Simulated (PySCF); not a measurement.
# C₃H₅BF₂: NMR shifts at several levels of theory

Aim: compute the NMR shifts of C₃H₅BF₂ (`FB(F)C1CC1`) at several levels, and see how far they spread and what each costs.

The runs use PySCF 2.14.0, with density-fitted response routines of our own; the level of theory stands in each step. All values are computed, except where a source is named. Atoms count from 0, in the outputs and in this text.

## (1) The molecule as given

11 atoms, charge 0, multiplicity 1; geometry from: PBE0-D3(BJ)/def2-SVP.

Bonds of the start (Å): F0–B1 1.32, B1–F2 1.33, B1–C3 1.54, C3–C4 1.52, C4–C5 1.48, C5–C3 1.52, C3–H6 1.09, C4–H7 1.09, C4–H8 1.09, C5–H9 1.09, C5–H10 1.09.

## (2) Shielding tensors: HF/pcSseg-2

Job settings and geometry (Å):

```
{"job": {"kind": "nmr", "xc": "HF", "basis": "pcSseg-2", "pop": false}, "charge": 0, "multiplicity": 1}
F      1.727290    -2.156049     0.411206
B      1.127856    -1.128069    -0.163475
F      1.565440    -0.789858    -1.368697
C     -0.013078    -0.346563     0.508348
C     -0.094675     1.149473     0.245330
C     -1.088268     0.250571    -0.383527
H     -0.333992    -0.681271     1.498723
H      0.677911     1.592296    -0.389033
H     -0.410159     1.778591     1.081122
H     -2.109178     0.242235     0.006001
H     -1.011827     0.065101    -1.458276
```

Level: GIAO HF/pcSseg-2 NMR shielding, non-relativistic, gas phase.

Launch:

```sh
OMP_NUM_THREADS=1 python probes_run.py task.json out
```

One launch serves the whole session: the jobs run in the order shown.

Output:

```text
final grid: 94904 points
cycle   1  E = -340.2168073514  dE =  1.231e+00  |g| = 6.610e-01  |ddm| = 2.185e+00
cycle   2  E = -340.2958966449  dE = -7.909e-02  |g| = 3.637e-01  |ddm| = 4.753e-01
cycle   3  E = -340.3150687489  dE = -1.917e-02  |g| = 6.287e-02  |ddm| = 1.711e-01
cycle   4  E = -340.3162434444  dE = -1.175e-03  |g| = 1.067e-02  |ddm| = 7.318e-02
cycle   5  E = -340.3162814884  dE = -3.804e-05  |g| = 2.503e-03  |ddm| = 1.349e-02
cycle   6  E = -340.3162846284  dE = -3.140e-06  |g| = 8.356e-04  |ddm| = 4.661e-03
cycle   7  E = -340.3162849774  dE = -3.490e-07  |g| = 3.019e-04  |ddm| = 1.208e-03
cycle   8  E = -340.3162850278  dE = -5.041e-08  |g| = 5.858e-05  |ddm| = 6.253e-04
cycle   9  E = -340.3162850302  dE = -2.416e-09  |g| = 1.855e-05  |ddm| = 1.399e-04
cycle  10  E = -340.3162850304  dE = -1.736e-10  |g| = 5.899e-06  |ddm| = 3.870e-05
converged SCF energy = -340.3162850304

GIAO shielding tensors (ppm)
atom      isotropic    diamagn.    paramagn.     s11        s22        s33       span
  0 F      299.176     466.668    -167.493    143.890    356.165    397.472    253.582
  1 B       85.627     192.021    -106.394     51.355     90.178    115.348     63.993
  2 F      317.813     469.320    -151.507    177.136    361.337    414.966    237.830
  3 C      203.239     250.064     -46.825    166.199    189.910    253.608     87.409
  4 C      188.854     246.027     -57.173    162.920    182.000    221.640     58.720
  5 C      188.831     246.038     -57.208    163.129    182.004    221.359     58.230
  6 H       32.026      30.950       1.077     24.596     28.122     43.361     18.765
  7 H       31.014      30.903       0.111     24.670     27.815     40.557     15.888
  8 H       30.961      29.675       1.286     24.924     26.065     41.894     16.970
  9 H       30.956      29.660       1.297     24.921     26.065     41.881     16.960
 10 H       30.995      30.887       0.108     24.650     27.792     40.542     15.892
```

Wall time 21 s (1 thread of Arm Neoverse V1, shared host); peak memory 1.1 GiB.

Shifts follow as δ = σ(reference) − σ, with reference shieldings (ppm) from runs at the same level and on the same kind of geometry: ¹H TMS 31.68, ¹³C TMS 191.5, ¹⁹F CFCl3 245.3, ¹¹B BF3·OEt2 114.5. The references are single molecules in the gas phase, so shifts against H2O, NH3, PH3, H3PO4 or CFCl3 are not on the usual liquid scales and can be off by tens of ppm. Atoms listed in one row are averaged.

```tsv
atoms	environment	σ (ppm)	δ (ppm)
C4, C5	three-membered-ring carbon	188.8	2.6
C3	three-membered-ring carbon	203.2	-11.8
H8, H9	hydrogen on a three-membered-ring carbon	30.96	0.72
H7, H10	hydrogen on a three-membered-ring carbon	31.00	0.68
H6	hydrogen on a three-membered-ring carbon	32.03	-0.34
F0, F2	fluorine bonded to B	308.5	-63.2
B1	boron bonded to C, 2 F	85.6	28.9
```

Ring of atoms C3, C4, C5: NICS(0) -46.1, NICS(1) -9.7, NICS(1)zz -27.4 ppm (means of both faces). The ring holds saturated atoms, so no π current runs round it: these values come from its σ bonds, any local π bonds and neighbouring rings, and say nothing of aromaticity.

In rings of three or four atoms NICS is ruled by the nearby σ bonds, so it says little on aromaticity.

## (3) NMR shieldings: LDA/pcSseg-2

Same as in step 2 but for these lines:

```diff
@@ -1,2 +1,2 @@
-{"job": {"kind": "nmr", "xc": "HF", "basis": "pcSseg-2", "pop": false}, "charge": 0, "multiplicity": 1}
+{"job": {"kind": "nmr", "xc": "LDA", "basis": "pcSseg-2", "pop": false}, "charge": 0, "multiplicity": 1}
 F      1.727290    -2.156049     0.411206
```

Level: GIAO LDA/pcSseg-2 NMR shielding, non-relativistic, gas phase.

Output:

```text
coarse grid: 9616 points
cycle   1  E = -339.3831961996  dE =  6.011e-01  |g| = 7.469e-01  |ddm| = 2.519e+00
cycle   2  E = -339.1629694790  dE =  2.202e-01  |g| = 1.361e+00  |ddm| = 1.087e+00
cycle   3  E = -339.4885856429  dE = -3.256e-01  |g| = 8.837e-02  |ddm| = 7.080e-01
cycle   4  E = -339.4898225628  dE = -1.237e-03  |g| = 4.896e-02  |ddm| = 9.471e-02
cycle   5  E = -339.4903078402  dE = -4.853e-04  |g| = 9.904e-03  |ddm| = 3.256e-02
cycle   6  E = -339.4903278982  dE = -2.006e-05  |g| = 2.944e-03  |ddm| = 9.351e-03
cycle   7  E = -339.4903294690  dE = -1.571e-06  |g| = 1.051e-03  |ddm| = 2.856e-03
final grid: 94904 points
cycle   8  E = -339.4809941179  dE = -1.956e-04  |g| = 8.036e-03  |ddm| = 6.171e-02
cycle   9  E = -339.4809734760  dE =  2.064e-05  |g| = 1.366e-02  |ddm| = 9.693e-03
cycle  10  E = -339.4810044788  dE = -3.100e-05  |g| = 1.203e-03  |ddm| = 6.338e-03
cycle  11  E = -339.4810045971  dE = -1.183e-07  |g| = 7.688e-04  |ddm| = 9.258e-04
cycle  12  E = -339.4810047052  dE = -1.081e-07  |g| = 7.666e-05  |ddm| = 4.049e-04
cycle  13  E = -339.4810047059  dE = -6.445e-10  |g| = 4.484e-05  |ddm| = 6.008e-05
cycle  14  E = -339.4810047062  dE = -3.511e-10  |g| = 6.750e-06  |ddm| = 2.459e-05
converged SCF energy = -339.4810047062

GIAO shielding tensors (ppm)
atom      isotropic    diamagn.    paramagn.     s11        s22        s33       span
  0 F      224.508     465.798    -241.290     32.952    277.273    363.298    330.346
  1 B       61.311     193.028    -131.717     24.476     71.592     87.865     63.389
  2 F      251.411     468.688    -217.277     79.424    287.824    386.984    307.560
  3 C      183.913     250.414     -66.501    142.412    176.689    232.639     90.227
  4 C      171.514     248.703     -77.189    143.687    169.124    201.731     58.044
  5 C      171.630     248.706     -77.076    144.117    169.120    201.653     57.536
  6 H       30.633      30.910      -0.277     23.947     27.290     40.664     16.717
  7 H       29.970      30.261      -0.291     24.176     27.237     38.496     14.320
  8 H       29.904      29.618       0.287     24.302     25.533     39.878     15.576
  9 H       29.903      29.609       0.294     24.298     25.538     39.873     15.575
 10 H       29.956      30.255      -0.299     24.157     27.217     38.494     14.337
```

Wall time 40 s (1 thread of Arm Neoverse V1, shared host); peak memory 0.94 GiB.

This run: δ C4 8.7, C3 -3.6, F0 -99.7, B1 29.7, H8 0.87, H7 0.81 ppm (means over like atoms).

## (4) NMR shieldings: PBE/pcSseg-2

Same as in step 3 but for these lines:

```diff
@@ -1,2 +1,2 @@
-{"job": {"kind": "nmr", "xc": "LDA", "basis": "pcSseg-2", "pop": false}, "charge": 0, "multiplicity": 1}
+{"job": {"kind": "nmr", "xc": "PBE", "basis": "pcSseg-2", "pop": false}, "charge": 0, "multiplicity": 1}
 F      1.727290    -2.156049     0.411206
```

Method: GIAO PBE/pcSseg-2 NMR shielding, non-relativistic, gas phase.

Output:

```text
coarse grid: 9616 points
cycle   1  E = -341.6161607691  dE =  6.179e-01  |g| = 7.627e-01  |ddm| = 2.212e+00
cycle   2  E = -341.4015040566  dE =  2.147e-01  |g| = 1.367e+00  |ddm| = 1.113e+00
cycle   3  E = -341.7220442566  dE = -3.205e-01  |g| = 9.175e-02  |ddm| = 7.290e-01
cycle   4  E = -341.7233931186  dE = -1.349e-03  |g| = 4.933e-02  |ddm| = 9.273e-02
cycle   5  E = -341.7239081037  dE = -5.150e-04  |g| = 9.094e-03  |ddm| = 3.336e-02
cycle   6  E = -341.7239249785  dE = -1.687e-05  |g| = 2.507e-03  |ddm| = 8.667e-03
cycle   7  E = -341.7239261301  dE = -1.152e-06  |g| = 9.440e-04  |ddm| = 2.576e-03
final grid: 94904 points
cycle   8  E = -341.7231057473  dE = -2.170e-04  |g| = 1.146e-02  |ddm| = 6.458e-02
cycle   9  E = -341.7230535358  dE =  5.221e-05  |g| = 1.838e-02  |ddm| = 1.815e-02
cycle  10  E = -341.7231357688  dE = -8.223e-05  |g| = 1.508e-03  |ddm| = 1.160e-02
cycle  11  E = -341.7231361020  dE = -3.332e-07  |g| = 8.123e-04  |ddm| = 1.343e-03
cycle  12  E = -341.7231362005  dE = -9.849e-08  |g| = 1.515e-04  |ddm| = 3.959e-04
cycle  13  E = -341.7231362042  dE = -3.665e-09  |g| = 6.271e-05  |ddm| = 1.513e-04
cycle  14  E = -341.7231362049  dE = -6.989e-10  |g| = 1.521e-05  |ddm| = 4.259e-05
converged SCF energy = -341.7231362049

GIAO shielding tensors (ppm)
atom      isotropic    diamagn.    paramagn.     s11        s22        s33       span
  0 F      233.144     466.961    -233.817     47.977    287.660    363.796    315.819
  1 B       64.572     193.457    -128.885     30.617     73.428     89.669     59.052
  2 F      258.587     469.812    -211.225     91.814    297.171    386.776    294.961
  3 C      184.293     249.781     -65.488    144.905    174.876    233.097     88.192
  4 C      170.765     248.418     -77.654    143.970    167.030    201.294     57.324
  5 C      170.863     248.420     -77.557    144.359    167.033    201.197     56.838
  6 H       31.173      31.100       0.073     24.537     27.906     41.076     16.539
  7 H       30.422      30.828      -0.406     24.681     27.849     38.737     14.056
  8 H       30.345      29.690       0.656     24.823     26.147     40.066     15.242
  9 H       30.344      29.677       0.666     24.820     26.152     40.060     15.241
 10 H       30.408      30.817      -0.409     24.662     27.828     38.733     14.072
```

Wall time 47 s (1 thread of Arm Neoverse V1, shared host); peak memory 0.86 GiB.

This run: δ C4 8.6, C3 -4.9, F0 -102.9, B1 28.1, H8 0.83, H7 0.76 ppm (means over like atoms).

## (5) Shielding tensors: BLYP/pcSseg-2

Same as in step 4 but for these lines:

```diff
@@ -1,2 +1,2 @@
-{"job": {"kind": "nmr", "xc": "PBE", "basis": "pcSseg-2", "pop": false}, "charge": 0, "multiplicity": 1}
+{"job": {"kind": "nmr", "xc": "BLYP", "basis": "pcSseg-2", "pop": false}, "charge": 0, "multiplicity": 1}
 F      1.727290    -2.156049     0.411206
```

Level: GIAO BLYP/pcSseg-2 NMR shielding, non-relativistic, gas phase.

Output:

```text
coarse grid: 9616 points
cycle   1  E = -341.9000779803  dE =  6.224e-01  |g| = 8.345e-01  |ddm| = 2.179e+00
cycle   2  E = -341.6213897992  dE =  2.787e-01  |g| = 1.540e+00  |ddm| = 1.243e+00
cycle   3  E = -342.0235195873  dE = -4.021e-01  |g| = 1.029e-01  |ddm| = 8.330e-01
cycle   4  E = -342.0250494122  dE = -1.530e-03  |g| = 5.792e-02  |ddm| = 1.020e-01
cycle   5  E = -342.0257786309  dE = -7.292e-04  |g| = 1.003e-02  |ddm| = 3.938e-02
cycle   6  E = -342.0257991362  dE = -2.051e-05  |g| = 2.655e-03  |ddm| = 9.252e-03
cycle   7  E = -342.0258004847  dE = -1.348e-06  |g| = 9.651e-04  |ddm| = 2.854e-03
final grid: 94904 points
cycle   8  E = -342.0261788395  dE = -2.057e-04  |g| = 8.610e-03  |ddm| = 6.394e-02
cycle   9  E = -342.0261496175  dE =  2.922e-05  |g| = 1.378e-02  |ddm| = 1.347e-02
cycle  10  E = -342.0261951656  dE = -4.555e-05  |g| = 1.080e-03  |ddm| = 8.860e-03
cycle  11  E = -342.0261953004  dE = -1.348e-07  |g| = 7.965e-04  |ddm| = 9.678e-04
cycle  12  E = -342.0261953968  dE = -9.637e-08  |g| = 1.192e-04  |ddm| = 3.862e-04
cycle  13  E = -342.0261953985  dE = -1.773e-09  |g| = 5.731e-05  |ddm| = 9.263e-05
cycle  14  E = -342.0261953991  dE = -5.631e-10  |g| = 1.178e-05  |ddm| = 3.664e-05
converged SCF energy = -342.0261953991

GIAO shielding tensors (ppm)
atom      isotropic    diamagn.    paramagn.     s11        s22        s33       span
  0 F      236.266     467.553    -231.287     53.877    290.998    363.925    310.048
  1 B       62.641     192.356    -129.716     27.784     71.633     88.505     60.721
  2 F      261.219     470.559    -209.340     96.903    300.217    386.536    289.633
  3 C      180.327     246.538     -66.211    140.351    169.626    231.005     90.654
  4 C      166.571     245.574     -79.003    139.255    162.060    198.398     59.143
  5 C      166.662     245.570     -78.908    139.640    162.063    198.284     58.645
  6 H       31.416      31.312       0.105     24.913     28.306     41.031     16.118
  7 H       30.623      30.781      -0.158     25.012     28.205     38.651     13.639
  8 H       30.541      29.905       0.637     25.145     26.502     39.978     14.833
  9 H       30.540      29.895       0.645     25.142     26.506     39.972     14.830
 10 H       30.608      30.771      -0.163     24.993     28.184     38.646     13.653
```

Wall time 47 s (1 thread of Arm Neoverse V1, shared host); peak memory 0.86 GiB.

This run: δ C4 8.4, C3 -5.3, F0 -105.6, B1 28.5, H8 0.84, H7 0.76 ppm (means over like atoms).

## (6) Nuclear shieldings: BP86/pcSseg-2

Same as in step 5 but for these lines:

```diff
@@ -1,2 +1,2 @@
-{"job": {"kind": "nmr", "xc": "BLYP", "basis": "pcSseg-2", "pop": false}, "charge": 0, "multiplicity": 1}
+{"job": {"kind": "nmr", "xc": "BP86", "basis": "pcSseg-2", "pop": false}, "charge": 0, "multiplicity": 1}
 F      1.727290    -2.156049     0.411206
```

Level: GIAO BP86/pcSseg-2 NMR shielding, non-relativistic, gas phase.

Output:

```text
coarse grid: 9616 points
cycle   1  E = -341.9954930215  dE =  6.206e-01  |g| = 7.753e-01  |ddm| = 2.202e+00
cycle   2  E = -341.7823583804  dE =  2.131e-01  |g| = 1.384e+00  |ddm| = 1.068e+00
cycle   3  E = -342.1023522932  dE = -3.200e-01  |g| = 9.653e-02  |ddm| = 6.963e-01
cycle   4  E = -342.1038872163  dE = -1.535e-03  |g| = 4.953e-02  |ddm| = 9.509e-02
cycle   5  E = -342.1044068120  dE = -5.196e-04  |g| = 8.750e-03  |ddm| = 3.236e-02
cycle   6  E = -342.1044225908  dE = -1.578e-05  |g| = 2.525e-03  |ddm| = 8.246e-03
cycle   7  E = -342.1044237185  dE = -1.128e-06  |g| = 9.617e-04  |ddm| = 2.593e-03
final grid: 94904 points
cycle   8  E = -342.1011140359  dE = -2.148e-04  |g| = 1.004e-02  |ddm| = 6.370e-02
cycle   9  E = -342.1010859217  dE =  2.811e-05  |g| = 1.628e-02  |ddm| = 1.179e-02
cycle  10  E = -342.1011295186  dE = -4.360e-05  |g| = 1.268e-03  |ddm| = 7.543e-03
cycle  11  E = -342.1011297304  dE = -2.118e-07  |g| = 7.234e-04  |ddm| = 1.160e-03
cycle  12  E = -342.1011298006  dE = -7.019e-08  |g| = 1.280e-04  |ddm| = 4.584e-04
cycle  13  E = -342.1011298033  dE = -2.665e-09  |g| = 4.627e-05  |ddm| = 1.133e-04
cycle  14  E = -342.1011298036  dE = -3.602e-10  |g| = 1.573e-05  |ddm| = 3.253e-05
converged SCF energy = -342.1011298036

GIAO shielding tensors (ppm)
atom      isotropic    diamagn.    paramagn.     s11        s22        s33       span
  0 F      235.228     465.979    -230.751     51.276    289.080    365.327    314.050
  1 B       65.408     193.760    -128.352     31.837     73.727     90.660     58.823
  2 F      260.133     468.791    -208.658     94.941    298.265    387.194    292.253
  3 C      183.837     249.243     -65.406    144.458    174.493    232.560     88.102
  4 C      170.346     248.120     -77.774    143.621    166.589    200.829     57.208
  5 C      170.438     248.120     -77.682    143.999    166.590    200.724     56.725
  6 H       31.245      31.209       0.036     24.631     28.016     41.087     16.456
  7 H       30.474      30.818      -0.345     24.755     27.933     38.733     13.978
  8 H       30.409      29.769       0.640     24.916     26.244     40.067     15.151
  9 H       30.407      29.757       0.650     24.913     26.249     40.061     15.148
 10 H       30.459      30.807      -0.348     24.736     27.913     38.729     13.993
```

It took 48 s on 1 thread of Arm Neoverse V1, shared host; peak memory 0.86 GiB.

This run: δ C4 8.8, C3 -4.7, F0 -103.7, B1 27.9, H8 0.83, H7 0.77 ppm (means over like atoms).

## (7) Shielding tensors: OPBE/pcSseg-2

Same as in step 6 but for these lines:

```diff
@@ -1,2 +1,2 @@
-{"job": {"kind": "nmr", "xc": "BP86", "basis": "pcSseg-2", "pop": false}, "charge": 0, "multiplicity": 1}
+{"job": {"kind": "nmr", "xc": "OPBE", "basis": "pcSseg-2", "pop": false}, "charge": 0, "multiplicity": 1}
 F      1.727290    -2.156049     0.411206
```

Level: GIAO OPBE/pcSseg-2 NMR shielding, non-relativistic, gas phase.

Output:

```text
coarse grid: 9616 points
cycle   1  E = -341.8420712159  dE =  6.104e-01  |g| = 7.545e-01  |ddm| = 2.239e+00
cycle   2  E = -341.6656079133  dE =  1.765e-01  |g| = 1.284e+00  |ddm| = 1.087e+00
cycle   3  E = -341.9427936297  dE = -2.772e-01  |g| = 8.784e-02  |ddm| = 7.082e-01
cycle   4  E = -341.9440601146  dE = -1.266e-03  |g| = 4.896e-02  |ddm| = 9.364e-02
cycle   5  E = -341.9445860137  dE = -5.259e-04  |g| = 9.567e-03  |ddm| = 3.538e-02
cycle   6  E = -341.9446046842  dE = -1.867e-05  |g| = 2.249e-03  |ddm| = 8.961e-03
cycle   7  E = -341.9446055555  dE = -8.714e-07  |g| = 1.076e-03  |ddm| = 2.512e-03
final grid: 94904 points
cycle   8  E = -341.9340323693  dE = -3.737e-04  |g| = 2.453e-02  |ddm| = 9.037e-02
cycle   9  E = -341.9338991889  dE =  1.332e-04  |g| = 3.827e-02  |ddm| = 2.809e-02
cycle  10  E = -341.9341168093  dE = -2.176e-04  |g| = 3.162e-03  |ddm| = 1.715e-02
cycle  11  E = -341.9341186826  dE = -1.873e-06  |g| = 8.667e-04  |ddm| = 2.821e-03
cycle  12  E = -341.9341188497  dE = -1.670e-07  |g| = 2.838e-04  |ddm| = 7.366e-04
cycle  13  E = -341.9341188665  dE = -1.686e-08  |g| = 5.660e-05  |ddm| = 2.185e-04
cycle  14  E = -341.9341188670  dE = -5.206e-10  |g| = 2.829e-05  |ddm| = 5.153e-05
converged SCF energy = -341.9341188670

GIAO shielding tensors (ppm)
atom      isotropic    diamagn.    paramagn.     s11        s22        s33       span
  0 F      244.195     468.595    -224.400     65.927    298.793    367.865    301.938
  1 B       71.384     194.961    -123.577     40.925     77.883     95.344     54.418
  2 F      267.769     471.110    -203.341    106.645    307.249    389.413    282.767
  3 C      189.266     253.859     -64.594    152.218    180.165    235.414     83.197
  4 C      175.288     252.369     -77.082    149.829    172.144    203.890     54.061
  5 C      175.378     252.390     -77.012    150.189    172.152    203.794     53.604
  6 H       31.204      30.956       0.247     24.432     27.829     41.349     16.917
  7 H       30.439      31.370      -0.931     24.564     27.821     38.933     14.369
  8 H       30.377      29.505       0.872     24.762     26.146     40.224     15.462
  9 H       30.376      29.488       0.889     24.759     26.152     40.219     15.460
 10 H       30.425      31.354      -0.929     24.545     27.801     38.929     14.384
```

Wall time 47 s (1 thread of Arm Neoverse V1, shared host); peak memory 0.86 GiB.

This run: δ C4 9.1, C3 -4.9, F0 -100.8, B1 26.3, H8 0.82, H7 0.77 ppm (means over like atoms).

## (8) NMR shieldings: KT2/pcSseg-2

Same as in step 7 but for these lines:

```diff
@@ -1,2 +1,2 @@
-{"job": {"kind": "nmr", "xc": "OPBE", "basis": "pcSseg-2", "pop": false}, "charge": 0, "multiplicity": 1}
+{"job": {"kind": "nmr", "xc": "KT2", "basis": "pcSseg-2", "pop": false}, "charge": 0, "multiplicity": 1}
 F      1.727290    -2.156049     0.411206
```

Level: GIAO KT2/pcSseg-2 NMR shielding, non-relativistic, gas phase.

Output:

```text
coarse grid: 9616 points
cycle   1  E = -347.0984891731  dE =  6.807e-01  |g| = 9.209e-01  |ddm| = 2.356e+00
cycle   2  E = -346.7924338845  dE =  3.061e-01  |g| = 1.662e+00  |ddm| = 1.307e+00
cycle   3  E = -347.2367225993  dE = -4.443e-01  |g| = 1.248e-01  |ddm| = 9.076e-01
cycle   4  E = -347.2394259461  dE = -2.703e-03  |g| = 6.220e-02  |ddm| = 1.255e-01
cycle   5  E = -347.2403240183  dE = -8.981e-04  |g| = 9.818e-03  |ddm| = 4.311e-02
cycle   6  E = -347.2403434563  dE = -1.944e-05  |g| = 2.897e-03  |ddm| = 1.032e-02
cycle   7  E = -347.2403449322  dE = -1.476e-06  |g| = 1.257e-03  |ddm| = 3.799e-03
final grid: 94904 points
cycle   8  E = -347.2433758339  dE = -4.482e-04  |g| = 3.440e-02  |ddm| = 2.165e-01
cycle   9  E = -347.2429518700  dE =  4.240e-04  |g| = 6.244e-02  |ddm| = 4.132e-02
cycle  10  E = -347.2435447284  dE = -5.929e-04  |g| = 1.992e-03  |ddm| = 2.812e-02
cycle  11  E = -347.2435452104  dE = -4.820e-07  |g| = 1.236e-03  |ddm| = 2.002e-03
cycle  12  E = -347.2435455761  dE = -3.657e-07  |g| = 1.338e-04  |ddm| = 9.770e-04
cycle  13  E = -347.2435455801  dE = -4.023e-09  |g| = 5.798e-05  |ddm| = 1.898e-04
cycle  14  E = -347.2435455808  dE = -7.443e-10  |g| = 1.714e-05  |ddm| = 5.478e-05
converged SCF energy = -347.2435455808

GIAO shielding tensors (ppm)
atom      isotropic    diamagn.    paramagn.     s11        s22        s33       span
  0 F      239.447     466.062    -226.615     58.929    299.985    359.428    300.499
  1 B       72.247     195.196    -122.949     41.615     78.037     97.090     55.474
  2 F      265.283     469.118    -203.835    103.427    308.351    384.070    280.642
  3 C      189.385     249.749     -60.364    151.779    177.819    238.556     86.777
  4 C      175.638     248.452     -72.814    149.803    169.857    207.254     57.452
  5 C      175.717     248.432     -72.715    150.158    169.851    207.142     56.984
  6 H       31.257      30.783       0.474     24.514     27.826     41.432     16.918
  7 H       30.458      30.815      -0.357     24.644     27.777     38.954     14.311
  8 H       30.376      29.249       1.127     24.795     26.068     40.264     15.469
  9 H       30.374      29.232       1.142     24.792     26.073     40.257     15.465
 10 H       30.444      30.799      -0.355     24.625     27.757     38.950     14.325
```

Run time: 48 s. Hardware: 1 thread of Arm Neoverse V1, shared host; peak memory 0.86 GiB.

In short: δ C4 6.6, C3 -7.1, F0 -116.0, B1 26.0, H8 0.80, H7 0.73 ppm (means over like atoms).

(Continued in part 2 of 2.)
